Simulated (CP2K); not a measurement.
**Si2H3OF at GFN2-xTB**

What is the vertical electron affinity of Si2H3OF at GFN2-xTB? 

The calculation is run with CP2K 2026.2.

3 further runs of the same task are left out: 1 that didn't finish, 2 set aside as unsound or not needed.

### Step 1. The structure to begin with

Si2H3OF: 7 atoms, total charge 0, spin state singlet. Geometry: relaxed at GFN2-xTB.

Bond lengths: F1–Si2 1.646 Å, Si2–O3 1.748 Å, O3–Si4 1.544 Å, Si2–H5 1.464 Å, Si4–H6 1.443 Å, Si4–H7 1.443 Å. Angles: F1–Si2–O3 96.8°, Si2–O3–Si4 156.5°, F1–Si2–H5 98.5°, O3–Si2–H5 93.7°, O3–Si4–H6 121.5°, O3–Si4–H7 114.6°, H6–Si4–H7 123.4°.

### Step 2. Energy and forces at GFN2-xTB

Contents of mol.inp:

```
&GLOBAL
   PROJECT mol
   RUN_TYPE ENERGY_FORCE
   PRINT_LEVEL MEDIUM
&END GLOBAL
&FORCE_EVAL
   METHOD QS
   &DFT
      &QS
         METHOD XTB
         EPS_DEFAULT 1.0E-10
         &XTB
            GFN_TYPE TBLITE
            &TBLITE
               METHOD GFN2
            &END TBLITE
            CHECK_ATOMIC_CHARGES F
         &END XTB
      &END QS
      ! isolated system
      &POISSON
         PERIODIC NONE
         POISSON_SOLVER ANALYTIC
      &END POISSON
      &SCF
         SCF_GUESS ATOMIC
         EPS_SCF 1.0E-06
         MAX_SCF 150
         ADDED_MOS 8
         &DIAGONALIZATION
            ALGORITHM STANDARD
         &END DIAGONALIZATION
         &MIXING
            METHOD DIRECT_P_MIXING
            ALPHA 0.4
         &END MIXING
         &SMEAR ON
            METHOD FERMI_DIRAC
            ELECTRONIC_TEMPERATURE [K] 300
         &END SMEAR
      &END SCF
      &PRINT
         &MOMENTS
            PERIODIC F
            REFERENCE COM
            MAX_MOMENT 1
         &END MOMENTS
         &MO ON
            ENERGIES T
            OCCUPATION_NUMBERS T
            NDIGITS 6
            &EACH
               QS_SCF 0
            &END EACH
            ADD_LAST NUMERIC
         &END MO
         &HIRSHFELD OFF
         &END HIRSHFELD
      &END PRINT
   &END DFT
   &SUBSYS
      ! box in angstrom
      &CELL
         ABC 14.9 16 14.9
         PERIODIC NONE
      &END CELL
      &COORD
         UNIT bohr
         F     -1.7386047    -3.4867715     1.8573362
         Si    -0.4967901    -3.2006669    -0.9803332
         O      0.1941316     0.0239239    -0.7795120
         Si     1.2154907     2.4709681     0.4397771
         H     -2.8307341    -2.7966057    -2.4088528
         H      1.0467193     2.9019390     3.1272511
         H      2.6098063     4.0871941    -1.2556663
      &END COORD
      &TOPOLOGY
         &CENTER_COORDINATES
         &END CENTER_COORDINATES
      &END TOPOLOGY
   &END SUBSYS
   ! extra output
   &PRINT
      &FORCES ON
      &END FORCES
   &END PRINT
&END FORCE_EVAL
```

The run is started by

```sh
OMP_NUM_THREADS=1 cp2k.psmp -i mol.inp > mol.out 2>&1
```

Output, cut to the lines that bear on the results:

```text
CP2K| version string:                                       CP2K version 2026.2
[...]
 GLOBAL| Method name                                                        CP2K
[...]
 GLOBAL| Run type                                                   ENERGY_FORCE
[...]
                             - Atoms:                                          7
[...]
                             - Spherical basis functions:                     29
[...]
 Number of electrons:                                                         24
[...]
  *** SCF run converged in    43 steps ***
[...]
  Fermi energy:                                                -0.27836591255843
[...]
 TB_DIPOLE| Moment [Debye]          2.42250734       2.39488132      -0.89314192
 TB_DIPOLE| Derivative [a.u.]       0.00000000       0.00000000       0.00000000
[...]
 ENERGY| Total FORCE_EVAL ( QS ) energy [hartree]            -13.855675492651876
 FORCES| Atomic forces [hartree/bohr]
 FORCES|   Atom     x               y               z               |f|
 FORCES|      1  8.02799060E-05  1.40612926E-04 -1.09679917E-04   1.95567233E-04
 FORCES|      2 -8.74476354E-05 -3.32580918E-04 -5.88619678E-05   3.48886639E-04
 FORCES|      3 -3.44913669E-05  4.39691337E-05 -5.31759185E-05   7.71402451E-05
 FORCES|      4  4.65787908E-04 -1.23998765E-04  1.22201810E-04   4.97259843E-04
 FORCES|      5 -1.07941772E-05  1.10010300E-04  1.55152312E-04   1.90502021E-04
 FORCES|      6 -2.81173288E-04  4.20638166E-05 -3.49718380E-06   2.84323782E-04
 FORCES|      7 -1.32161347E-04  1.19923508E-04 -5.21391348E-05   1.85921378E-04
 FORCES| Sum    -4.42354486E-17 -6.84944722E-17  4.51028104E-17
 FORCES| Total atomic force                                       9.31801006E-17
[...]
```

Wall time 0.51 s (1 thread of Arm Neoverse N1, shared host); peak memory 0.14 GiB.

### Step 3. The doublet anion, same level

Contents of mol.inp:

```
&GLOBAL
  PROJECT_NAME mol
  RUN_TYPE ENERGY_FORCE
  PRINT_LEVEL MEDIUM
&END GLOBAL
&FORCE_EVAL
  METHOD QUICKSTEP
  &DFT
    CHARGE -1
    MULTIPLICITY 2
    LSD T
    &QS
      METHOD XTB
      EPS_DEFAULT 1.0E-10
      &XTB
        GFN_TYPE TBLITE
        &TBLITE
          METHOD GFN2
        &END TBLITE
        CHECK_ATOMIC_CHARGES F
      &END XTB
    &END QS
    &POISSON
      PERIODIC NONE
      POISSON_SOLVER ANALYTIC
    &END POISSON
    &SCF
      SCF_GUESS ATOMIC
      EPS_SCF 1.0E-06
      MAX_SCF 150
      ADDED_MOS 4
      &DIAGONALIZATION
        ALGORITHM STANDARD
      &END DIAGONALIZATION
      &MIXING
        METHOD DIRECT_P_MIXING
        ALPHA 0.4
      &END MIXING
    &END SCF
    ! extra output
    &PRINT
      &MOMENTS
        PERIODIC F
        REFERENCE COM
        MAX_MOMENT 1
      &END MOMENTS
      &MO ON
        ENERGIES T
        OCCUPATION_NUMBERS T
        NDIGITS 6
        &EACH
          QS_SCF 0
        &END EACH
        ADD_LAST NUMERIC
      &END MO
      &HIRSHFELD OFF
      &END HIRSHFELD
    &END PRINT
  &END DFT
  &SUBSYS
    ! box in angstrom
    &CELL
      ABC 14.9 16 14.9
      PERIODIC NONE
    &END CELL
    &COORD
      UNIT bohr
      F     -1.7386047    -3.4867715     1.8573362
      Si    -0.4967901    -3.2006669    -0.9803332
      O      0.1941316     0.0239239    -0.7795120
      Si     1.2154907     2.4709681     0.4397771
      H     -2.8307341    -2.7966057    -2.4088528
      H      1.0467193     2.9019390     3.1272511
      H      2.6098063     4.0871941    -1.2556663
    &END COORD
    &TOPOLOGY
      &CENTER_COORDINATES
      &END CENTER_COORDINATES
    &END TOPOLOGY
  &END SUBSYS
  &PRINT
    &FORCES ON
    &END FORCES
  &END PRINT
&END FORCE_EVAL
```

The run is started by

```sh
OMP_NUM_THREADS=1 cp2k.psmp -i mol.inp -o mol.out
```

Output, cut to the lines that bear on the results:

```text
CP2K| version string:                                       CP2K version 2026.2
[...]
 GLOBAL| Method name                                                        CP2K
[...]
 GLOBAL| Run type                                                   ENERGY_FORCE
[...]
                             - Atoms:                                          7
[...]
                             - Spherical basis functions:                     29
[...]
 Number of electrons:                                                         13
[...]
  *** SCF run converged in    17 steps ***
[...]
  Fermi energy:                                                -0.04420390297708
[...]
 TB_DIPOLE| Moment [Debye]          1.80657556      -0.61011902      -0.37217675
 TB_DIPOLE| Derivative [a.u.]       0.00000000       0.00000000       0.00000000
[...]
 ENERGY| Total FORCE_EVAL ( QS ) energy [hartree]            -14.016257359092164
 FORCES| Atomic forces [hartree/bohr]
 FORCES|   Atom     x               y               z               |f|
 FORCES|      1 -9.34377316E-03 -2.75274013E-03  1.49362637E-02   1.78318717E-02
 FORCES|      2  2.10407895E-02  1.20999995E-03 -9.18540973E-03   2.29902300E-02
 FORCES|      3 -6.54484234E-03 -2.51275642E-02 -1.38015105E-02   2.94059711E-02
 FORCES|      4 -3.47953516E-03  2.60725097E-02  1.00313031E-02   2.81515535E-02
 FORCES|      5 -1.22952458E-02  9.02316477E-04 -4.16645118E-03   1.30133224E-02
 FORCES|      6  4.82415945E-03 -5.85852611E-04  1.65974375E-03   5.13522024E-03
 FORCES|      7  5.79844755E-03  2.81330905E-04  5.26060851E-04   5.82905490E-03
 FORCES| Sum    -1.26634814E-16  1.17256465E-16 -3.20923843E-17
 FORCES| Total atomic force                                       1.75543088E-16
[...]
```

It took 0.46 s on 1 thread of Arm Neoverse N1, shared host; peak memory 0.14 GiB.

### Step 4. Outcome

Level: GFN2-xTB.

```
                                                  quantity         value
                             singlet Si2H3OF: total energy  -13.85568 Eh
singlet Si2H3OF: dipole moment (from atomic charges alone)        3.52 D
                              singlet Si2H3OF: HOMO energy      -7.95 eV
                              singlet Si2H3OF: LUMO energy      -7.20 eV
                            singlet Si2H3OF: HOMO–LUMO gap       0.76 eV
                 singlet Si2H3OF: largest force on an atom    0.026 eV/Å
                               doublet anion: total energy  -14.01626 Eh
         doublet anion: HOMO energy (highest over α and β)      -1.53 eV
          doublet anion: LUMO energy (lowest over α and β)      -0.88 eV
                   doublet anion: largest force on an atom    1.512 eV/Å
         vertical electron affinity (to the doublet anion)      4.370 eV
```

What this shows: At fixed nuclei the extra electron is bound by 4.37 eV (101 kcal/mol). A minimal valence basis can't be trusted even for the sign of an electron affinity. No empirical shift is applied, and without it xTB methods put this difference several eV too high. The dipole (singlet Si2H3OF) comes from point charges on the atoms alone, without atomic dipoles, so it is partial.
